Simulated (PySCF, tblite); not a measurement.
**C₅H₁₂O₂Si: geometry, infrared bands and NMR shifts**

Wanted: the infrared bands and NMR shifts of C₅H₁₂O₂Si (`CCO[Si@H]1CCCO1`), by calculation.

Computed with tblite 0.8.0 and PySCF 2.14.0, with density-fitted response routines of our own, on a single molecule in the gas phase. Atoms are numbered from 0 throughout.

### 1 The molecule as given

20 atoms, charge 0, multiplicity 1; geometry from: force field or distance geometry start.

Bonds of the start (Å): C0–C1 1.51, C1–O2 1.38, O2–Si3 1.70, Si3–C4 1.88, C4–C5 1.49, C5–C6 1.48, C6–O7 1.38, O7–Si3 1.70, C0–H8 1.09, C0–H9 1.10, C0–H10 1.11, C1–H11 1.11, C1–H12 1.11, Si3–H13 1.48, C4–H14 1.13, C4–H15 1.09, C5–H16 1.12, C5–H17 1.10, C6–H18 1.10, C6–H19 1.11.

### 2 Geometry optimisation with GFN2-xTB

What the job is given:

```
{"job": {"kind": "relax", "xc": "GFN2-xTB", "basis": "xTB"}, "charge": 0, "multiplicity": 1}
C      3.436400     0.629400    -0.646400
C      2.311600    -0.376100    -0.521000
O      1.160300     0.341100    -0.285000
Si    -0.239800    -0.600000    -0.114400
C     -1.332600     0.145000     1.224300
C     -2.550000     0.479700     0.429900
C     -2.586800    -0.253700    -0.852400
O     -1.323800    -0.385400    -1.402000
H      3.396700     1.062500    -1.643700
H      4.365300     0.074900    -0.446300
H      3.293400     1.379800     0.164000
H      2.244300    -0.909100    -1.495300
H      2.501900    -1.100900     0.302700
H      0.062600    -2.013100     0.185200
H     -0.848600     1.130500     1.505100
H     -1.469200    -0.481600     2.105000
H     -3.418600     0.138900     1.057300
H     -2.680500     1.564700     0.318700
H     -3.157700    -1.185500    -0.738100
H     -3.169900     0.369600    -1.560300
```

Run with:

```bash
OMP_NUM_THREADS=1 python probes_run.py task.json out
```

One launch serves the whole session: the jobs run in the order shown.

Log:

```text
step      E/eV     max force
  0    -727.96134    3.356
  1    -728.35724    1.236
  2    -728.45269    0.700
  3    -728.52123    0.672
  4    -728.55664    0.375
  5    -728.57859    0.356
  6    -728.59659    0.254
  7    -728.60781    0.258
  8    -728.61648    0.198
  9    -728.62505    0.220
 10    -728.63354    0.218
 11    -728.64123    0.232
 12    -728.64772    0.219
 13    -728.65354    0.188
 14    -728.65911    0.189
 15    -728.66363    0.145
 16    -728.66686    0.139
 17    -728.66925    0.107
 18    -728.67118    0.108
 19    -728.67304    0.116
 20    -728.67504    0.142
 21    -728.67728    0.132
 22    -728.67949    0.100
 23    -728.68119    0.083
 24    -728.68239    0.084
 25    -728.68349    0.081
 26    -728.68457    0.072
 27    -728.68556    0.076
 28    -728.68651    0.090
 29    -728.68764    0.108
 30    -728.68925    0.124
 31    -728.69137    0.107
 32    -728.69351    0.110
 33    -728.69529    0.115
 34    -728.69702    0.123
 35    -728.69907    0.134
 36    -728.70143    0.127
 37    -728.70368    0.110
 38    -728.70555    0.106
 39    -728.70712    0.096
 40    -728.70851    0.095
 41    -728.70978    0.077
 42    -728.71104    0.105
 43    -728.71243    0.126
 44    -728.71389    0.141
 45    -728.71492    0.119
 46    -728.71613    0.067
 47    -728.71698    0.057
 48    -728.71768    0.057
 49    -728.71843    0.073
 50    -728.71912    0.071
 51    -728.71975    0.050
 52    -728.72046    0.064
 53    -728.72124    0.068
 54    -728.72199    0.052
 55    -728.72258    0.047
 56    -728.72306    0.048
 57    -728.72350    0.046
 58    -728.72394    0.048
 59    -728.72435    0.046
 60    -728.72475    0.036
 61    -728.72524    0.047
 62    -728.72594    0.051
 63    -728.72685    0.057
 64    -728.72781    0.063
 65    -728.72885    0.075
 66    -728.73029    0.091
 67    -728.73201    0.103
 68    -728.73319    0.101
 69    -728.73470    0.068
 70    -728.73565    0.067
 71    -728.73632    0.046
 72    -728.73669    0.046
 73    -728.73709    0.046
 74    -728.73742    0.046
 75    -728.73772    0.032
 76    -728.73791    0.029
 77    -728.73804    0.032
 78    -728.73815    0.028
 79    -728.73830    0.028
 80    -728.73846    0.026
 81    -728.73860    0.023
 82    -728.73875    0.027
 83    -728.73894    0.031
 84    -728.73922    0.033
 85    -728.73958    0.038
 86    -728.73996    0.045
 87    -728.74036    0.043
 88    -728.74087    0.047
 89    -728.74152    0.051
 90    -728.74216    0.055
 91    -728.74259    0.049
 92    -728.74287    0.045
 93    -728.74313    0.040
 94    -728.74347    0.039
 95    -728.74387    0.047
 96    -728.74424    0.050
 97    -728.74452    0.040
 98    -728.74509    0.045
 99    -728.74548    0.058
100    -728.74609    0.058
101    -728.74648    0.038
102    -728.74683    0.039
103    -728.74714    0.040
104    -728.74749    0.040
105    -728.74794    0.082
106    -728.74846    0.049
107    -728.74895    0.042
108    -728.74938    0.044
109    -728.74978    0.047
110    -728.75023    0.061
111    -728.75056    0.053
112    -728.75073    0.031
113    -728.75084    0.023
114    -728.75095    0.027
115    -728.75112    0.027
116    -728.75128    0.023
117    -728.75137    0.019
118    -728.75142    0.019
119    -728.75147    0.015
120    -728.75153    0.014
121    -728.75157    0.013
122    -728.75160    0.013
123    -728.75164    0.014
124    -728.75168    0.013
125    -728.75171    0.012
126    -728.75174    0.009
```

Step by step: (not every step is listed)

| step | energy from step 0 (eV) | largest force (eV/Å) |
| --- | --- | --- |
| 0 | 0.0000 | 3.3560 |
| 1 | -0.3959 | 1.2360 |
| 2 | -0.4914 | 0.6997 |
| 3 | -0.5599 | 0.6725 |
| 4 | -0.5953 | 0.3746 |
| 5 | -0.6173 | 0.3557 |
| 6 | -0.6353 | 0.2537 |
| 7 | -0.6465 | 0.2582 |
| 8 | -0.6551 | 0.1975 |
| 19 | -0.7117 | 0.1161 |
| 30 | -0.7279 | 0.1244 |
| 41 | -0.7484 | 0.0766 |
| 52 | -0.7591 | 0.0637 |
| 63 | -0.7655 | 0.0569 |
| 74 | -0.7761 | 0.0462 |
| 85 | -0.7782 | 0.0381 |
| 96 | -0.7829 | 0.0503 |
| 107 | -0.7876 | 0.0423 |
| 118 | -0.7901 | 0.0188 |
| 121 | -0.7902 | 0.0127 |
| 122 | -0.7903 | 0.0135 |
| 123 | -0.7903 | 0.0145 |
| 124 | -0.7903 | 0.0128 |
| 125 | -0.7904 | 0.0117 |
| 126 | -0.7904 | 0.0091 |

Close pairs (by a distance rule), those that changed most:

| bond | before (Å) | after (Å) | change (Å) |
| --- | --- | --- | --- |
| O2–Si3 | 1.696 | 1.610 | -0.086 |
| Si3–O7 | 1.697 | 1.626 | -0.071 |
| C5–C6 | 1.478 | 1.529 | +0.051 |
| C4–H14 | 1.133 | 1.088 | -0.045 |
| C4–C5 | 1.492 | 1.531 | +0.039 |
| C5–H16 | 1.124 | 1.090 | -0.034 |
| Si3–C4 | 1.882 | 1.910 | +0.028 |
| C0–H10 | 1.114 | 1.087 | -0.027 |

The final coordinates are the input of the step that follows.

### 3 Harmonic vibrations with GFN2-xTB

What the job is given:

```
{"job": {"kind": "ir", "xc": "GFN2-xTB", "basis": "xTB"}, "charge": 0, "multiplicity": 1}
C      3.108073     0.836975    -0.546477
C      2.374373    -0.496067    -0.545195
O      1.036599    -0.299140    -0.904860
Si    -0.291026    -0.921907    -0.240835
C     -1.155660     0.014364     1.181503
C     -2.284635     0.719118     0.425727
C     -2.640194    -0.167601    -0.768075
O     -1.459593    -0.663597    -1.341022
H      3.012818     1.303235    -1.523211
H      4.160275     0.686460    -0.322592
H      2.675079     1.499928     0.197896
H      2.823099    -1.175935    -1.279079
H      2.438705    -0.968678     0.440381
H     -0.152167    -2.348699     0.060257
H     -0.550741     0.729329     1.735188
H     -1.575947    -0.681254     1.907011
H     -3.162889     0.902262     1.045574
H     -1.922565     1.675228     0.045042
H     -3.253573    -1.015212    -0.440524
H     -3.185181     0.381870    -1.539442
```

Log:

```text
mode    cm-1     km/mol
  1     -40.5      0.51
  2      48.6      1.61
  3      89.5      3.26
  4     126.3      0.08
  5     194.4      2.50
  6     225.9      1.65
  7     240.5     12.03
  8     268.3     10.77
  9     371.1      7.76
 10     455.8     37.90
 11     556.2      2.23
 12     642.7     63.99
 13     678.6     24.60
 14     738.2     98.08
 15     790.8     43.30
 16     795.9    181.85
 17     828.9      5.71
 18     850.3    140.37
 19     891.9     31.67
 20     947.3     16.34
 21     992.9      0.33
 22    1011.8     62.58
 23    1062.3     54.38
 24    1093.1     17.25
 25    1109.4    190.62
 26    1147.2     36.44
 27    1156.5     10.13
 28    1169.0     57.18
 29    1177.3    240.79
 30    1227.2      4.18
 31    1263.3      3.89
 32    1269.0      9.72
 33    1314.6      5.18
 34    1328.8      6.31
 35    1340.2      7.59
 36    1396.6      9.84
 37    1474.7      2.75
 38    1476.7      0.90
 39    1488.9      2.69
 40    1489.9      2.16
 41    1493.1      2.45
 42    1496.5      1.30
 43    2249.9    304.99
 44    2901.9     47.80
 45    2902.6     58.71
 46    2926.4     62.06
 47    2958.6     44.18
 48    2977.9     26.36
 49    2990.4     38.14
 50    2997.2     94.93
 51    3014.5     28.26
 52    3046.1     21.67
 53    3048.5     30.65
 54    3053.7     21.19
```

Which atoms move in the most intense modes:

| cm⁻¹ | km/mol | atoms |
| --- | --- | --- |
| 643 | 64.0 | H13 76 %, C4 10 % |
| 738 | 98.1 | H13 64 %, O2 10 % |
| 796 | 181.8 | Si3 31 %, O7 12 %, O2 12 % |
| 850 | 140.4 | Si3 35 %, O7 28 % |
| 1109 | 190.6 | C6 35 %, O7 24 %, C5 18 %, C4 11 % |
| 1177 | 240.8 | O2 43 %, C1 28 % |
| 2250 | 305.0 | H13 97 % |
| 2997 | 94.9 | H15 64 %, H17 17 % |

### 4 Chemical shifts: PBE0/pcSseg-1

The job, as its differences from that of step 3:

```diff
@@ -1,2 +1,2 @@
-{"job": {"kind": "ir", "xc": "GFN2-xTB", "basis": "xTB"}, "charge": 0, "multiplicity": 1}
+{"job": {"kind": "nmr", "xc": "PBE0", "basis": "pcSseg-1"}, "charge": 0, "multiplicity": 1}
 C      3.108073     0.836975    -0.546477
```

Level: GIAO PBE0/pcSseg-1 NMR shielding, non-relativistic, gas phase.

Log:

```text
coarse grid: 16672 points
cycle   1  E = -636.9615430901  dE =  1.102e+00  |g| = 9.275e-01  |ddm| = 3.884e+00
cycle   2  E = -636.7501650358  dE =  2.114e-01  |g| = 1.415e+00  |ddm| = 2.004e+00
cycle   3  E = -637.1202846017  dE = -3.701e-01  |g| = 1.231e-01  |ddm| = 1.399e+00
cycle   4  E = -637.1229401291  dE = -2.656e-03  |g| = 5.198e-02  |ddm| = 1.300e-01
cycle   5  E = -637.1235887413  dE = -6.486e-04  |g| = 7.729e-03  |ddm| = 4.831e-02
cycle   6  E = -637.1236005277  dE = -1.179e-05  |g| = 2.392e-03  |ddm| = 8.796e-03
cycle   7  E = -637.1236017553  dE = -1.228e-06  |g| = 5.594e-04  |ddm| = 2.209e-03
final grid: 154848 points
cycle   8  E = -637.1930528347  dE = -2.939e-05  |g| = 1.371e-02  |ddm| = 2.387e-02
cycle   9  E = -637.1930130414  dE =  3.979e-05  |g| = 2.007e-02  |ddm| = 2.205e-02
cycle  10  E = -637.1930892143  dE = -7.617e-05  |g| = 1.535e-03  |ddm| = 1.408e-02
cycle  11  E = -637.1930897269  dE = -5.126e-07  |g| = 1.878e-04  |ddm| = 1.499e-03
cycle  12  E = -637.1930897343  dE = -7.434e-09  |g| = 4.576e-05  |ddm| = 2.192e-04
cycle  13  E = -637.1930897347  dE = -3.818e-10  |g| = 1.845e-05  |ddm| = 5.652e-05
converged SCF energy = -637.1930897347

GIAO shielding tensors (ppm)
atom      isotropic    diamagn.    paramagn.     s11        s22        s33       span
  0 C      166.178     246.733     -80.556    148.333    164.504    185.696     37.363
  1 C      127.280     241.870    -114.590     96.136    117.921    167.785     71.649
  2 O      284.933     401.383    -116.450    248.376    280.056    326.366     77.990
  3 Si     356.376     882.541    -526.165    313.821    361.521    393.787     79.967
  4 C      173.349     256.521     -83.171    167.255    170.681    182.112     14.857
  5 C      158.336     250.100     -91.764    140.623    162.077    172.308     31.685
  6 C      119.037     242.260    -123.223     83.409    114.017    159.685     76.276
  7 O      272.991     398.296    -125.304    200.529    300.223    318.222    117.693
  8 H       30.095      28.921       1.174     26.551     28.338     35.395      8.844
  9 H       30.758      26.701       4.057     26.810     27.504     37.960     11.151
 10 H       30.408      30.909      -0.501     26.374     29.827     35.023      8.650
 11 H       27.588      28.094      -0.506     21.949     27.373     33.441     11.492
 12 H       27.880      30.632      -2.753     22.564     28.269     32.805     10.240
 13 H       26.685      31.071      -4.386     22.894     24.527     32.635      9.741
 14 H       31.027      34.157      -3.129     27.341     28.240     37.501     10.161
 15 H       31.383      32.603      -1.220     26.542     28.836     38.770     12.228
 16 H       29.941      29.604       0.337     25.161     27.415     37.248     12.087
 17 H       29.981      32.194      -2.213     25.544     27.804     36.596     11.052
 18 H       28.156      28.821      -0.665     22.784     26.603     35.080     12.296
 19 H       27.436      27.829      -0.394     22.467     26.337     33.503     11.037
```

Wall time 33 s (1 thread of Arm Neoverse V1, shared host); peak memory 0.84 GiB.

Shifts follow as δ = σ(reference) − σ, with reference shieldings (ppm) from runs at the same level and on the same kind of geometry: 1H TMS 31.72, 13C TMS 186.9, 29Si TMS 349.2, 17O H2O 336.1. The references are single molecules in the gas phase, so shifts against H2O, NH3 or PH3 are not on the usual liquid scales. Atoms listed in one row are averaged.

| atoms | environment | σ (ppm) | δ (ppm) | δ scaled to CDCl3 |
| --- | --- | --- | --- | --- |
| C6 | sp3 CH2 bonded to O | 119.0 | 67.9 | 64.3 |
| C1 | sp3 CH2 bonded to O | 127.3 | 59.6 | 56.3 |
| C5 | sp3 CH2 in a ring | 158.3 | 28.6 | 26.0 |
| C0 | methyl carbon | 166.2 | 20.7 | 18.3 |
| C4 | sp3 CH2 bonded to Si | 173.3 | 13.6 | 11.3 |
| H13 | hydrogen on a silicon bonded to C, 2 O, in a 5-membered ring | 26.69 | 5.03 | – |
| H19 | hydrogen on an sp3 CH2 bonded to O | 27.44 | 4.28 | 4.14 |
| H11 | hydrogen on an sp3 CH2 bonded to O | 27.59 | 4.13 | 4.00 |
| H12 | hydrogen on an sp3 CH2 bonded to O | 27.88 | 3.84 | 3.72 |
| H18 | hydrogen on an sp3 CH2 bonded to O | 28.16 | 3.56 | 3.46 |
| H16 | hydrogen on an sp3 CH2 in a ring | 29.94 | 1.78 | 1.78 |
| H17 | hydrogen on an sp3 CH2 in a ring | 29.98 | 1.74 | 1.74 |
| H8, H9, H10 | hydrogen on a methyl carbon | 30.42 | 1.30 | 1.33 |
| H14 | hydrogen on an sp3 CH2 bonded to Si | 31.03 | 0.69 | 0.76 |
| H15 | hydrogen on an sp3 CH2 bonded to Si | 31.38 | 0.33 | 0.42 |
| O7 | oxygen bonded to C, Si, in a 5-membered ring | 273.0 | 63.1 | – |
| O2 | oxygen bonded to C, Si | 284.9 | 51.1 | – |
| Si3 | silicon bonded to C, 2 O, H, in a 5-membered ring | 356.4 | -7.2 | – |

The scaled column applies a straight-line fit of computed shieldings to shifts measured in CDCl3 (root-mean-square error 0.16 ppm for H, 1.9 ppm for C).

The run also stored atomic charges by several schemes (e):

| atoms | Mulliken | IAO | Hirshfeld | ESP fit |
| --- | --- | --- | --- | --- |
| C0 | -0.28 | -0.43 | -0.12 | -0.42 |
| C1 | 0.04 | -0.03 | 0.02 | 0.39 |
| O2 | -0.62 | -0.64 | -0.22 | -0.49 |
| Si3 | 1.07 | 1.32 | 0.46 | 0.83 |
| C4 | -0.58 | -0.59 | -0.17 | -0.26 |
| C5 | -0.27 | -0.27 | -0.08 | -0.02 |
| C6 | 0.08 | -0.05 | 0.00 | 0.07 |
| O7 | -0.60 | -0.65 | -0.24 | -0.48 |

Mayer bond orders: C0–C1 1.06, C1–O2 0.87, O2–Si3 1.03, Si3–C4 0.86, C4–C5 1.02, C5–C6 1.03, C6–O7 0.89, O7–Si3 1.02.

Ring of atoms Si3, C4, C5, C6, O7: NICS(0) -5.9, NICS(1) -3.4, NICS(1)zz -3.9 ppm.

### 5 What came out

| quantity | value |
| --- | --- |
| strongest single infrared mode (GFN2-xTB) | 2250 cm⁻¹, 305 km/mol |
| zero-point energy (GFN2-xTB) | 104.1 kcal/mol |
| 13C shifts against TMS (PBE0/pcSseg-1) | 67.9, 59.6, 28.6, 20.7, 13.6 ppm |
| 1H shifts against TMS (PBE0/pcSseg-1) | 5.03, 4.28, 4.13, 3.84, 3.56, 1.78, 1.74, 1.30, 0.69, 0.33 ppm |
| 17O shifts against H2O (PBE0/pcSseg-1) | 63.1, 51.1 ppm |
| 29Si shifts against TMS (PBE0/pcSseg-1) | -7.2 ppm |

In words: The optimisation took 126 steps and gained 0.790 eV; among the bonded pairs, O2–Si3 changed most, from 1.696 to 1.610 Å. The lowest mode is imaginary (40i cm⁻¹), so the xTB geometry is not a minimum. The strongest single mode, at 2250 cm⁻¹, moves mainly H13. GFN2-xTB is a fitted tight-binding method: band positions and strengths are rough. Its intensities can rank the bands wrongly. At PBE0/pcSseg-1: The widest tensor belongs to O7: span 118 ppm, with a paramagnetic part of -125 ppm.
